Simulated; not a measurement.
Predict the output of the script below (unnamed code's Python interface).

`alfh4sesn.xyz`
```text
8

F    -2.17670    0.75050    0.30420
Sn   -0.61210   -0.03500   -0.39840
Al    1.47280    1.19640    0.58980
Se   -0.48440   -2.48140    0.27290
H    -0.58440    0.08730   -2.16120
H     2.97320    0.72610    0.20080
H     1.34160    2.42010    1.61660
H    -1.83770   -2.72120   -0.48060
```

`alfh4sesn.py`:
```python
"""AlFH4SeSn at several levels of theory."""

import dft as az

system = az.Crystal.molecule_from_extxyz("alfh4sesn.xyz")

calculation = system.calculation().basis(gaussian="def2-SVP")

methods = ["mp2", "ccsd", "ccsd_t"]
batch = az.Session.batch([calculation.correlation(m).input() for m in methods])
reports = sorted(batch.plan().execute().molecular_reports, key=lambda each: each["member"])
print(f"Hartree-Fock reference {reports[0]['reference_energy_ev'] / 27.211386246:.6f} Ha")
best = reports[-1]["free_energy_ev"] - reports[-1]["reference_energy_ev"]
for method, each in zip(methods, reports):
    gained = each["free_energy_ev"] - each["reference_energy_ev"]
    print(f"{method:8s} total {each['free_energy_ev'] / 27.211386246:.6f} Ha  correlation {gained:9.4f} eV  ({100 * gained / best:.1f} % of the last)")
```

Output of `python alfh4sesn.py`:
```text
Hartree-Fock reference -2956.449218 Ha
mp2      total -2957.044716 Ha  correlation  -16.2043 eV  (92.1 % of the last)
ccsd     total -2957.081213 Ha  correlation  -17.1975 eV  (97.7 % of the last)
ccsd_t   total -2957.096110 Ha  correlation  -17.6028 eV  (100.0 % of the last)
```

What to keep in mind:
- Total energies depend on the basis set; only differences at equal settings carry meaning.
- The geometry is a force-field or estimated start, not a minimum of this method, and the basis set is short of its limit. A lower total doesn't mark the better method: functionals have no common bound, and MP2 and coupled cluster aren't variational.
- def2 sets replace the cores of elements past krypton by effective core potentials.
- Inner cores stay frozen; a filled d shell under the valence of the heavier atoms is correlated with it.

(Lines on the test bed's own set-up are left out of the output.)

Timing: the run behind this (8 atoms in its input) took 40 s (wall time) on one thread of Intel Xeon Platinum 8375C (Ice Lake). The host was shared, and the program was a development build.
